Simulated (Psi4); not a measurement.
**DSD-PBEP86/cc-pVDZ (density fitting for correlation) run of GeSiH6O (SMILES [OH][GeH2][SiH3])**

Aim: the energy change on altering one bond length of GeSiH6O at DSD-PBEP86/cc-pVDZ (density fitting for correlation), from 2 runs. 

The calculation is run with Psi4 1.11.

5 further runs of the same task are left out: 4 that didn't finish, 1 set aside as unsound or not needed.

## 1. The molecule

GeSiH6O has 9 atoms, charge 0, and is taken as a singlet. SMILES: `[OH][GeH2][SiH3]`. Geometry: relaxed at PBE0-D4/def2-TZVP. This is one conformer, not always the lowest.

Bond lengths: O1–Ge2 1.791 Å, Ge2–Si3 2.389 Å, O1–H4 0.960 Å, Ge2–H5 1.546 Å, Ge2–H6 1.536 Å, Si3–H7 1.488 Å, Si3–H8 1.488 Å, Si3–H9 1.486 Å. Some angles: O1–Ge2–Si3 109.9°, O1–Ge2–H5 109.2°, O1–Ge2–H6 103.6°, Si3–Ge2–H5 111.3°, Si3–Ge2–H6 113.0°, Ge2–O1–H4 112.4°, Ge2–Si3–H7 110.2°, Ge2–Si3–H8 109.3°, Ge2–Si3–H9 110.4°, H5–Ge2–H6 109.6°.

## 2. A single-point energy at DSD-PBEP86/cc-pVDZ (density fitting for correlation)

Input file calc.in:

```
memory 1600 MB

molecule mol {
  0 1
  O
  Ge 1 1.791168
  Si 2 2.389161 1 109.9275
  H 1 0.959635 2 112.40992 3 -65.14643
  H 2 1.546134 1 109.15727 4 57.16128
  H 2 1.535698 5 109.62119 1 -112.8371
  H 3 1.487836 2 110.19971 6 -67.05245
  H 3 1.488114 7 108.75956 2 119.78589
  H 3 1.485793 7 109.25713 8 118.808
  symmetry c1
  no_reorient
  no_com
}

set puream true
set e_convergence 1e-09
set d_convergence 1e-08
set scf_type pk
set dft_radial_points 99
set dft_spherical_points 590
set num_frozen_docc 15

e_tot, wfn = energy('dsd-pbep86/cc-pVDZ', return_wfn=True)
print_variables()
```

On the command line:

```console
psi4 calc.in calc.out -n 1
```

calc.out:

```text
[...]
  Running in c1 symmetry.
[...]
  Nuclear repulsion =  271.699800878339829
[...]
  Multiplicity = 1
[...]
  Nalpha       = 30
  Nbeta        = 30
[...]
    Number of basis functions: 89
[...]
   @RKS iter   1: -2443.11012688748178   -3.79187e+00   1.26957e-02 DIIS/ADIIS
[...]
   @RKS iter  11: -2443.75555896403284   -2.72848e-12   3.46044e-09 DIIS
[...]
    Orbital Energies [Eh]
    ---------------------
    Doubly Occupied:
       1A   -403.026496     2A    -67.853940     3A    -51.374669
       4A    -45.607173     5A    -45.606995     6A    -45.606908
       7A    -20.053102     8A     -6.888460     9A     -5.843713
      10A     -4.930625    11A     -4.928792    12A     -4.928549
      13A     -4.033292    14A     -4.033278    15A     -4.033205
      16A     -1.523294    17A     -1.517736    18A     -1.516962
      19A     -1.514065    20A     -1.513769    21A     -1.195014
      22A     -0.707302    23A     -0.645929    24A     -0.564065
      25A     -0.470587    26A     -0.462555    27A     -0.444808
      28A     -0.442860    29A     -0.411313    30A     -0.353934
[...]
  @RKS Final Energy: -2443.75555896403284
   => Energetics <=
    Nuclear Repulsion Energy =            271.6998008783398291
    One-Electron Energy =               -3944.7241494954514565
    Two-Electron Energy =                1260.6924371954332855
    DFT Exchange-Correlation Energy =     -31.4236475423540824
    Empirical Dispersion Energy =           0.0000000000000000
    VV10 Nonlocal Energy =                  0.0000000000000000
    Total Energy =                      -2443.7555589640323888
[...]
 Multipole Moments:
 ------------------------------------------------------------------------------------
     Multipole            Electronic (a.u.)      Nuclear  (a.u.)        Total (a.u.)
 ------------------------------------------------------------------------------------
 L = 1.  Multiply by 2.5417464519 to convert [e a0] to [Debye]
 Dipole X            :         -0.3031298            0.7596033            0.4564735
 Dipole Y            :          8.4290821           -8.7071059           -0.2780238
 Dipole Z            :         -1.1130940            1.4450221            0.3319281
 Magnitude           :                                                    0.6291594
[...]
```

Wall time 82 s (1 thread of AMD EPYC, shared host); peak memory 1.1 GiB.

## 3. The distorted shape

Input file input.in:

```
memory 1600 MB

molecule {
  O
  Ge 1 R2
  Si 2 R3 1 A3
  H 1 R4 2 A4 3 D4
  H 2 R5 1 A5 4 D5
  H 2 R6 5 A6 1 D6
  H 3 R7 2 A7 6 D7
  H 3 R8 7 A8 2 D8
  H 3 R9 7 A9 8 D9

  R2 = 1.791168
  R3 = 2.389161
  A3 = 109.9275
  R4 = 2.1112
  A4 = 112.40992
  D4 = -65.14642
  R5 = 1.546134
  A5 = 109.15727
  D5 = 57.16129
  R6 = 1.535698
  A6 = 109.62119
  D6 = -112.8371
  R7 = 1.487836
  A7 = 110.19971
  D7 = -67.05245
  R8 = 1.488114
  A8 = 108.75956
  D8 = 119.78589
  R9 = 1.485793
  A9 = 109.25713
  D9 = 118.808
  units angstrom
  symmetry c1
}

set basis cc-pVDZ
set puream true
set e_convergence 1e-09
set d_convergence 1e-08
set scf_type pk
set dft_radial_points 99
set dft_spherical_points 590
set num_frozen_docc 15

E, wfn = energy("dsd-pbep86", return_wfn=True)
```

On the command line:

```console
psi4 -n 1 input.in input.out
```

input.out:

```text
[...]
  Running in c1 symmetry.
[...]
  Nuclear repulsion =  266.904074290786980
[...]
  Multiplicity = 1
[...]
  Nalpha       = 30
  Nbeta        = 30
[...]
    Number of basis functions: 89
[...]
   @RKS iter   1: -2442.68873214637961   -3.78980e+00   1.33230e-02 ADIIS/DIIS
[...]
   @RKS iter  16: -2443.52597601087291   -5.45697e-12   5.69336e-09 DIIS
[...]
    Orbital Energies [Eh]
    ---------------------
    Doubly Occupied:
       1A   -403.026845     2A    -67.853230     3A    -51.375177
       4A    -45.607703     5A    -45.607450     6A    -45.607362
       7A    -20.106186     8A     -6.889004     9A     -5.842885
      10A     -4.931309    11A     -4.929323    12A     -4.928869
      13A     -4.032467    14A     -4.032440    15A     -4.032385
      16A     -1.523942    17A     -1.518228    18A     -1.517444
      19A     -1.514461    20A     -1.514200    21A     -1.133271
      22A     -0.696889    23A     -0.624091    24A     -0.472035
      25A     -0.467587    26A     -0.447057    27A     -0.442587
      28A     -0.435107    29A     -0.372132    30A     -0.349222
[...]
  @RKS Final Energy: -2443.52597601087291
   => Energetics <=
    Nuclear Repulsion Energy =            266.9040742907869799
    One-Electron Energy =               -3935.1261591107454478
    Two-Electron Energy =                1256.0503124518663753
    DFT Exchange-Correlation Energy =     -31.3542036427808313
    Empirical Dispersion Energy =           0.0000000000000000
    VV10 Nonlocal Energy =                  0.0000000000000000
    Total Energy =                      -2443.5259760108729097
[...]
 Multipole Moments:
 ------------------------------------------------------------------------------------
     Multipole            Electronic (a.u.)      Nuclear  (a.u.)        Total (a.u.)
 ------------------------------------------------------------------------------------
 L = 1.  Multiply by 2.5417464519 to convert [e a0] to [Debye]
 Dipole X            :         -1.2310166            1.6944419            0.4634253
 Dipole Y            :          8.8619527           -9.1401235           -0.2781708
 Dipole Z            :         -0.6466909            1.0201725            0.3734816
 Magnitude           :                                                    0.6569859
[...]
```

It took 2.2 min on 1 thread of AMD EPYC, shared host; peak memory 1.1 GiB.

## 4. What came out

Level: DSD-PBEP86/cc-pVDZ (density fitting for correlation), 15 core orbitals frozen.

| quantity | value |
| --- | --- |
| first shape: total energy | -2443.97856 Eh |
| first shape: HOMO energy (SCF part's orbitals) | -9.63 eV |
| first shape: LUMO energy (SCF part's orbitals) | 1.79 eV |
| first shape: HOMO–LUMO gap (SCF part's orbitals) | 11.42 eV |
| distorted shape: total energy | -2443.78676 Eh |
| distorted shape: HOMO energy (SCF part's orbitals) | -9.50 eV |
| distorted shape: LUMO energy (SCF part's orbitals) | -2.73 eV |
| distorted shape: HOMO–LUMO gap (SCF part's orbitals) | 6.77 eV |
| energy change with the O1–H4 bond stretched from 0.960 to 2.111 Å | 5.219 eV |

In words: With the O1–H4 bond stretched from 0.960 to 2.111 Å the energy rises by 5.22 eV (120 kcal/mol). The first shape isn't relaxed at this level, so the change isn't measured from a minimum. A restricted reference can't describe the breaking bond well at this length.
